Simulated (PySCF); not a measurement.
# From one method to the next for CsB⁺

What do other methods print for CsB⁺?

The runs use PySCF 2.14.0; each script names its method and basis.

6 further runs of the same task are left out: 1 for a known fault of the program, 5 that didn't finish.

## 1. The system as given

CsB⁺: 2 atoms, charge 1, spin multiplicity 2.

Bond lengths: Cs1–B2 2.964 Å.

## 2. The run that the others are compared with

input.py

```python
from pyscf import gto, dft

mol = gto.M(
    atom='Cs 0 0 0; B 0 0 2.964',
    basis='sbkjc',
    ecp={'Cs': 'sbkjc', 'B': 'sbkjc'},
    charge=1,
    spin=1,
    symmetry=True,
    verbose=3,
)
mf = dft.UKS(mol, xc='pw6b95')
mf.kernel()
mf.dip_moment()
print('orbital energies (hartree):', [e[max(0, n-3):n+3].round(4) for e, n in zip(mf.mo_energy, mol.nelec)])
```

Started as:

```console
> OMP_NUM_THREADS=1 python input.py
```

Log:

```text
converged SCF energy = -2.57904687124147  <S^2> = 0.75051387  2S+1 = 2.0005138

WARN: System has nonzero charge 1; the dipole moment is origin-dependent.
Location of origin: [0. 0. 0.]

Dipole moment(X, Y, Z, Debye):  0.00000,  0.00000,  0.57861
orbital energies (hartree): [array([-0.5659, -0.3518, -0.2399, -0.2399, -0.1405]), array([-0.514 , -0.2231, -0.2231, -0.1846])]
```

Run time: 2.5 s. Hardware: 1 thread of Arm Neoverse N1, shared host.

It gives: E(SCF) = -2.579047 Eh, ⟨S²⟩ = 0.751.

The bond length is a typed value, not an optimised one. The dipole of an ion depends on the origin.

## 3. Population analysis

Run 1 changes step after the SCF: none → analyze.

Changes to input.py since step 2:

```diff
@@ -13,2 +13,3 @@
 mf.kernel()
+mf.mulliken_pop()
 mf.dip_moment()
```

Started as:

```console
> OMP_NUM_THREADS=1 python input.py
```

Log:

```text
converged SCF energy = -2.57904687124147  <S^2> = 0.75051387  2S+1 = 2.0005138
 ** Mulliken pop       alpha | beta **
pop of  0 Cs 6s        0.03834 | 0.02128
pop of  0 Cs 7s       -0.01321 | -0.01083
pop of  0 Cs 6px       0.00000 | 0.00000
pop of  0 Cs 6py       0.00000 | 0.00000
pop of  0 Cs 6pz      -0.00593 | 0.00099
pop of  0 Cs 7px       0.00000 | 0.00000
pop of  0 Cs 7py       0.00000 | 0.00000
pop of  0 Cs 7pz       0.00160 | -0.00082
pop of  1 B 2s        0.73859 | 0.70768
pop of  1 B 3s        0.26303 | 0.27376
pop of  1 B 2px       0.00000 | 0.00000
pop of  1 B 2py       0.00000 | 0.00000
pop of  1 B 2pz       0.83458 | 0.00835
pop of  1 B 3px       0.00000 | 0.00000
pop of  1 B 3py       0.00000 | 0.00000
pop of  1 B 3pz       0.14299 | -0.00041
In total             2.00000 | 1.00000
 ** Mulliken atomic charges   ( Nelec_alpha | Nelec_beta ) **
charge of  0Cs =      0.96856  (     0.02081      0.01063 )
charge of  1B =      0.03144  (     1.97919      0.98937 )

WARN: System has nonzero charge 1; the dipole moment is origin-dependent.
Location of origin: [0. 0. 0.]

Dipole moment(X, Y, Z, Debye):  0.00000,  0.00000,  0.57861
orbital energies (hartree): [array([-0.5659, -0.3518, -0.2399, -0.2399, -0.1405]), array([-0.514 , -0.2231, -0.2231, -0.1846])]
```

Wall time 2.4 s (1 thread of Arm Neoverse N1, shared host).

This run: E(SCF) = -2.579047 Eh (no change), ⟨S²⟩ = 0.751.

## 4. Slater,

Run 2 changes functional: pw6b95 → slater,.

Changes to input.py since step 2:

```diff
@@ -11,3 +11,3 @@
 )
-mf = dft.UKS(mol, xc='pw6b95')
+mf = dft.UKS(mol, xc='slater,')
 mf.kernel()
```

Started as:

```console
> OMP_NUM_THREADS=1 python input.py
```

Log:

```text
converged SCF energy = -2.42710854800703  <S^2> = 0.75069951  2S+1 = 2.0006994

WARN: System has nonzero charge 1; the dipole moment is origin-dependent.
Location of origin: [0. 0. 0.]

Dipole moment(X, Y, Z, Debye):  0.00000,  0.00000,  0.77280
orbital energies (hartree): [array([-0.4796, -0.2648, -0.2582, -0.2582, -0.1412]), array([-0.4218, -0.2232, -0.2232, -0.1727])]
```

Run time: 1.4 s. Hardware: 1 thread of Arm Neoverse N1, shared host.

The functional (slater,) was meant as a poor choice, so the numbers below may not describe CsB⁺ as the base run means it. Result: E(SCF) = -2.427109 Eh, ⟨S²⟩ = 0.751.

## 5. MP2 (UHF)

Run 3 changes step after the SCF: none → mp2; SCF type: UKS → UHF; functional: pw6b95 → none (Hartree–Fock).

Changes to input.py since step 2:

```diff
@@ -1,2 +1,2 @@
-from pyscf import gto, dft
+from pyscf import gto, scf, mp
 
@@ -11,4 +11,5 @@
 )
-mf = dft.UKS(mol, xc='pw6b95')
+mf = scf.UHF(mol)
 mf.kernel()
+mp.MP2(mf).kernel()
 mf.dip_moment()
```

Started as:

```console
> OMP_NUM_THREADS=1 python input.py
```

Log:

```text
converged SCF energy = -2.51644617491507  <S^2> = 0.75122056  2S+1 = 2.0012202
E(UMP2) = -2.53749176785658  E_corr = -0.0210455929415139
E(SCS-UMP2) = -2.54137224668913  E_corr = -0.0249260717740642

WARN: System has nonzero charge 1; the dipole moment is origin-dependent.
Location of origin: [0. 0. 0.]

Dipole moment(X, Y, Z, Debye):  0.00000,  0.00000,  0.59825
orbital energies (hartree): [array([-0.703 , -0.474 , -0.1154, -0.1154, -0.1142]), array([-0.6005, -0.1167, -0.1029, -0.1029])]
```

Wall time 1.2 s (1 thread of Arm Neoverse N1, shared host).

Result: E(SCF) = -2.516446 Eh, E(MP2) − E(SCF) = -0.02105 Eh, ⟨S²⟩ = 0.751.

## 6. O3lyp

Run 4 changes functional: pw6b95 → o3lyp.

Changes to input.py since step 2:

```diff
@@ -11,3 +11,3 @@
 )
-mf = dft.UKS(mol, xc='pw6b95')
+mf = dft.UKS(mol, xc='o3lyp')
 mf.kernel()
```

Started as:

```console
> OMP_NUM_THREADS=1 python input.py
```

Log:

```text
converged SCF energy = -2.58762626880068  <S^2> = 0.75056188  2S+1 = 2.0005618

WARN: System has nonzero charge 1; the dipole moment is origin-dependent.
Location of origin: [0. 0. 0.]

Dipole moment(X, Y, Z, Debye):  0.00000,  0.00000,  0.58414
orbital energies (hartree): [array([-0.5367, -0.3251, -0.2622, -0.2622, -0.1513]), array([-0.4915, -0.2471, -0.2471, -0.2025])]
```

Wall time 2 s (1 thread of Arm Neoverse N1, shared host).

Outcome: E(SCF) = -2.587626 Eh, ⟨S²⟩ = 0.751.

## 7. Comparison

```csv
run,E(SCF) (hartree),from base (eV),after the SCF
base,-2.579047,0,n/a
population analysis,-2.579047,0.0000,n/a
"slater, (poor choice)",-2.427109,not comparable,n/a
MP2 (UHF),-2.516446,not comparable,MP2 correlation -0.573 eV
o3lyp,-2.587626,not comparable,n/a
```

Wall time on 1 thread of Arm Neoverse N1, shared host, start-up included: base 2.5 s; population analysis 2.4 s; slater, (poor choice) 1.4 s; MP2 (UHF) 1.2 s; o3lyp 2 s.

What this shows: Total energies of different functionals can't be compared with each other; differences within one functional can. Rows marked «poor choice» come from settings spoiled on purpose.
